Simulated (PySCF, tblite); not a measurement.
# C₆H₁₃BBrN: geometry, infrared bands and NMR shifts

Wanted: the infrared bands and NMR shifts of C₆H₁₃BBrN (`CC#[N+][B@@-](C)(Br)CCC`), by calculation.

Computed with tblite 0.8.0 and PySCF 2.14.0, with density-fitted response routines of our own, on a single molecule in the gas phase. Atoms count from 0, in the outputs and in this text.

## (1) The starting structure

22 atoms, charge 0, multiplicity 1; geometry from: force field or distance geometry start.

Bonds of the start (Å): C0–C1 1.48, C1–N2 1.14, N2–B3 1.51, B3–C4 1.60, B3–Br5 2.02, B3–C6 1.62, C6–C7 1.54, C7–C8 1.53, C0–H9 1.12, C0–H10 1.10, C0–H11 1.11, C4–H12 1.11, C4–H13 1.10, C4–H14 1.11, C6–H15 1.12, C6–H16 1.11, C7–H17 1.11, C7–H18 1.11, C8–H19 1.12, C8–H20 1.10, C8–H21 1.12.

## (2) Optimising the geometry with GFN2-xTB

The job: settings as JSON, then the geometry in Å.

```
{"job": {"kind": "relax", "xc": "GFN2-xTB", "basis": "xTB"}, "charge": 0, "multiplicity": 1}
C      3.143800    -0.969100     1.354300
C      2.140000    -0.363000     0.451500
N      1.369400     0.102000    -0.242500
B      0.348900     0.721600    -1.163800
C      0.644100     2.286000    -1.279000
Br     0.514700    -0.123800    -2.987000
C     -1.142200     0.488600    -0.568100
C     -1.461700    -0.987100    -0.291500
C     -2.881600    -1.153900     0.244300
H      2.637700    -1.724800     2.002700
H      3.927000    -1.454700     0.751600
H      3.580400    -0.179400     1.993300
H     -0.103400     2.760600    -1.952700
H      0.590200     2.771400    -0.291700
H      1.658800     2.456000    -1.700700
H     -1.243600     1.059200     0.396100
H     -1.874500     0.900600    -1.288700
H     -0.759500    -1.414700     0.451200
H     -1.379100    -1.577600    -1.227900
H     -2.995800    -0.593800     1.204800
H     -3.098600    -2.218700     0.434400
H     -3.625600    -0.766100    -0.492700
```

The run is started by

```sh
> OMP_NUM_THREADS=1 python probes_run.py task.json out
```

This one command runs all jobs of the session in turn.

**Question.** This job is followed by: GFN2-xTB harmonic vibrations, gas phase; GIAO PBE0/pcSseg-1 NMR shielding, non-relativistic, gas phase. Predict these results of the whole session: strongest single infrared mode (GFN2-xTB); zero-point energy (GFN2-xTB); 13C shifts against TMS (PBE0/pcSseg-1); 1H shifts against TMS (PBE0/pcSseg-1, means over atoms taken as alike); 15N shifts against NH3 (PBE0/pcSseg-1); 11B shifts against BF3·OEt2 (PBE0/pcSseg-1); 79Br shifts against HBr (PBE0/pcSseg-1).

As calculated:

```
                                                              quantity                                         value
                             strongest single infrared mode (GFN2-xTB)                          3018 cm⁻¹, 75 km/mol
                                          zero-point energy (GFN2-xTB)                                113.4 kcal/mol
                                13C shifts against TMS (PBE0/pcSseg-1)        125.7, 34.4, 25.0, 20.3, 14.5, 1.6 ppm
1H shifts against TMS (PBE0/pcSseg-1, means over atoms taken as alike)  2.51, 2.07, 1.04, 0.94, 0.73, 0.37, 0.28 ppm
                                15N shifts against NH3 (PBE0/pcSseg-1)                                     232.6 ppm
                           11B shifts against BF3·OEt2 (PBE0/pcSseg-1)                                     -12.8 ppm
                               79Br shifts against HBr (PBE0/pcSseg-1)                                       105 ppm
```

The optimisation took 72 steps and gained 0.274 eV; among the close pairs (by a distance rule), C0–C1 changed most, from 1.480 to 1.422 Å. The lowest mode is imaginary (28i cm⁻¹), so the xTB geometry is not a minimum. The strongest single mode, at 3018 cm⁻¹, moves mainly H19. GFN2-xTB is a fitted tight-binding method: band positions and strengths are rough. Its intensities can rank the bands wrongly. At PBE0/pcSseg-1: The widest tensor belongs to Br5: span 794 ppm, with a paramagnetic part of -609 ppm. Spin-orbit coupling is left out, which matters for shieldings and couplings at and beside the heavy atoms.

Wall times with 22 atoms in the input: PBE0/pcSseg-1 NMR shielding in PySCF, 64 s, on one thread of Arm Neoverse V1. The hosts were shared, so the times are rough.
